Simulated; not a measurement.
# Ca2AgPd2: one candidate structure, part 2 of 2

Where does Ca2AgPd2 go from the start given, ThCr2Si2 type (I4/mmm, No. 139)?

DFT PBE, scalar-relativistic, plane waves, PAW. Earlier steps stand in the parts before.

## 4. Full relaxation

The input, input.yaml:

```yaml
crystal:
  lattice:
    - [-2.7698001495, 2.7698001495, 4.0204645041]
    - [2.7698001495, -2.7698001495, 4.0204645041]
    - [2.7698001495, 2.7698001495, -4.0204645041]
  atoms:
    - { symbol: Ca, position: [0.25, 0.75, 0.5] }
    - { symbol: Ca, position: [0.75, 0.25, 0.5] }
    - { symbol: Ag, position: [0.0, 0.0, 0.0] }
    - { symbol: Pd, position: [0.6611637388, 0.6611637388, 0.0] }
    - { symbol: Pd, position: [0.3388362612, 0.3388362612, 0.0] }
basis:
  ecutwfc: 420
kpoints:
  mp_grid: { grid: [10, 10, 10] }
hamiltonian:
  xc: pbe
scf:
  occupations: { method: gaussian, width: 0.1 }
output:
  forces: true
  stress: true
  eigenvalues: true
relax:
  adjacent_minimum: "off"
  f_tol: 0.01
  max_steps: 80
  cell: { stress_tol: 0.05 }
```

Command:

```sh
> dft run input.yaml --threads 1 --pin off --max-ram 2560MiB --backend cpu --events-out ev --progress --plain --runs-dir out
```

Output, shortened:

```text
Warning: RAYON_NUM_THREADS=1 ignored (pool sized by the plan → 1); use --threads N
[...]
Pseudopotentials: kind: paw
Pseudopotential: Ca, paw, valence charge 10, recommended cutoff 420 eV (normal), Ca.paw
Pseudopotential: Ag, paw, valence charge 19, recommended cutoff 420 eV (normal), Ag.paw
Pseudopotential: Pd, paw, valence charge 18, recommended cutoff 420 eV (normal), Pd.paw
Functional definition: PBE
[...]
Crystal: 5 atoms, lattice volume = 123.377 Å³
Basis set: ecut = 420 eV, 2445 PW (Γ), exchange–correlation on 80×80×80 points (8 copies of the dense FFT grid, shifted against one another)
Bands: 45, of which v1, the nominal top of the filled ones, is band 38 counted from 1 (37 counted from 0)
Symmetry: 16 space group operations
Space group: I4/mmm (ITA 139), of the structure as read, at distance tolerance 5.0e-5 Å
k-points: 102 of 1000
[...]
       -0.000000      -0.006766       0.000000
       -0.000000       0.000000       0.008560
  P = ⅓ Tr σ = -0.0017 GPa (-0.017 kbar)
--- Band table (eV; the first three rows and the last of 102) ---
[...]
--- Relaxed structure (2 steps of the walk, 2 accepted, 1 SCFs on fresh bases) ---
  F+E_penalty+E_count = -25171.90729331 eV   max|allowed force component| = 4.228e-3 eV/Å   (the final SCF, on the basis selected at the relaxed cell)
  cell:  # Å, volume = 123.4210 Å³
    - [-2.767691706876398, 2.767691706876398, 4.028037765735202]
    - [2.767691706876398, -2.767691706876398, 4.028037765735202]
    - [2.767691706876398, 2.767691706876398, -4.028037765735202]
  atoms:
    - { symbol: Ca, position: [0.25, 0.75, 0.49999999999999994] }
    - { symbol: Ca, position: [0.75, 0.25, 0.49999999999999994] }
    - { symbol: Ag, position: [1.0786834918003625e-20, 1.0786834918003646e-20, 2.6944104742891804e-35] }
    - { symbol: Pd, position: [0.6608957072976175, 0.6608957072976175, -2.5205775404640725e-35] }
    - { symbol: Pd, position: [0.33910429270238246, 0.33910429270238246, 5.214988014753253e-36] }
```

Run time: 72 s. Hardware: 1 thread of Arm Neoverse V2, shared host; peak memory 0.66 GiB.

Relaxation path:

```csv
step,energy from step 1 (eV/cell),largest force component (eV/Å),pressure (GPa),volume (Å³)
1,0.0000,0.0202,0.04,123.38
2,-0.0002,0.0041,0.00,123.42
3,-0.0003,0.0042,0.00,123.42
```

Step 1 is the start. Step 3 repeats the geometry before it on a plane-wave basis chosen anew for that cell, so its energy need not be comparable with the rows above.

Lengths and angles in the start's conventional setting:

|  | before | after | change |
| --- | --- | --- | --- |
| a (Å) | 5.540 | 5.535 | -0.1 % |
| b (Å) | 5.540 | 5.535 | -0.1 % |
| c (Å) | 8.041 | 8.056 | +0.2 % |
| volume (Å³/atom) | 24.68 | 24.68 | 0.0 % |
| shortest distance (Å) | 2.592 | 2.592 | 0.0 % |
| space group (0.01 Å) | I4/mmm | I4/mmm | same |

The run keeps the 16 symmetry operations of the start, so it could not have lowered the symmetry.

## 5. Changing settings: basis.precision f64, dispersion d4, eigensolver.kind davidson, lower_state_search off

The input, input.yaml:

```yaml
crystal:
  lattice:
    - [-2.7676917069, 2.7676917069, 4.0280377657]
    - [2.7676917069, -2.7676917069, 4.0280377657]
    - [2.7676917069, 2.7676917069, -4.0280377657]
  atoms:
    - { symbol: Ca, position: [0.25, 0.75, 0.5] }
    - { symbol: Ca, position: [0.75, 0.25, 0.5] }
    - { symbol: Ag, position: [0.0, 0.0, 0.0] }
    - { symbol: Pd, position: [0.6608957073, 0.6608957073, 0.0] }
    - { symbol: Pd, position: [0.3391042927, 0.3391042927, 0.0] }
basis:
  ecutwfc: 420
  precision: f64
kpoints:
  mp_grid: { grid: [10, 10, 10] }
hamiltonian:
  xc: pbe
  dispersion: d4
scf:
  occupations: { method: gaussian, width: 0.1 }
  eigensolver: { kind: davidson }
  lower_state_search: "off"
output:
  forces: true
  eigenvalues: true
  stress: true
```

Command:

```sh
> dft run input.yaml --threads 1 --pin off --max-ram 2560MiB --backend cpu --events-out ev --progress --plain --runs-dir out
```

Output, shortened:

```text
Warning: RAYON_NUM_THREADS=1 ignored (pool sized by the plan → 1); use --threads N
[...]
[... 5 set-up lines as earlier in the session ...]
[...]
Crystal: 5 atoms, lattice volume = 123.421 Å³
Basis set: ecut = 420 eV, 2445 PW (Γ), exchange–correlation on 80×80×80 points (8 copies of the dense FFT grid, shifted against one another)
Bands: 45, of which v1, the nominal top of the filled ones, is band 38 counted from 1 (37 counted from 0)
[... 2 set-up lines as earlier in the session ...]
k-points: 102 of 1000
[...]
SCF iter   1: F=—  HF=-25173.111637 eV  |F-HF|=—  |Δ(HF+E_count)|=         —  Δρ=3.45e-3  dr2=1.72e-2  ethr=1.77e-3  ⟨swp⟩=13.2  Hψ=22339  notcnv=2
[...]
SCF iter   8: F=-25173.110998 eV  HF=-25173.110998 eV  |F-HF|=2.19e-8  |Δ(HF+E_count)|=   6.32e-8  Δρ=6.24e-6  dr2=6.28e-8  ethr=5.75e-10  ⟨swp⟩=3.5  Hψ=9663  notcnv=0  defer=1
[...]
SCF converged after 8 iterations
Free energy (F): -25173.110998 eV
[...]
E sigma→0 (E₀):  -25173.107507 eV
Entropy (-TS):   -0.006981 eV (-1.396 meV/atom)
Fermi energy:    10.133255 eV
[...]
--- Forces (eV/Å), atoms counted from 1 ---
  atom   1  Ca    -0.00000000    -0.00000000     0.00000000
  atom   2  Ca     0.00000000     0.00000000     0.00000000
  atom   3  Ag    -0.00000000     0.00000000     0.00000000
  atom   4  Pd     0.00000000     0.00000000    -0.01012244
  atom   5  Pd     0.00000000     0.00000000     0.01012244
[...]
--- Stress (GPa, compression-positive) ---
       -1.563537       0.000000      -0.000000
        0.000000      -1.563537       0.000000
        0.000000       0.000000      -1.489238
  P = ⅓ Tr σ = -1.5388 GPa (-15.388 kbar)
--- Band table (eV; the first three rows and the last of 102) ---
[...]
```

Wall time 37 s (1 thread of Arm Neoverse V2, shared host); peak memory 0.59 GiB.

```tsv
run	ending	energy change	pressure (GPa)	gap (eV)	force (eV/Å)	cycles	time
step 4	converged	0	0.0	0.00	0.00	-	72 s
variant	converged	-240.7 meV/atom (offset of the dispersion model)	-1.5	0.00	0.01	8	37 s
```

Changing the arithmetic precision, dispersion term, solver and search for lower states moves the energy by -240.7 meV/atom, and the pressure goes from 0.0 to -1.5 GPa.

## 6. Results

What follows sums up all 2 parts. Changes of volume or cell count from the first structure of part 1.

Formation energies count from the elements, computed with the same settings in runs not shown here.

| quantity | value |
| --- | --- |
| cell (conventional) | a = 5.535 Å, b = 5.535 Å, c = 8.056 Å, α = 90.00°, β = 90.00°, γ = 90.00° |
| space group | I4/mmm (No. 139) |
| volume | 24.68 Å³/atom |
| gap on the mesh | none (metal) |
| formation energy from the elements | -0.386 eV/atom |

In words: The space group stayed I4/mmm, and from the first guess the volume went from 21.70 to 24.68 Å³/atom. With -0.39 eV/atom it lies under the elements, which doesn't yet make it stable against other compounds of them.
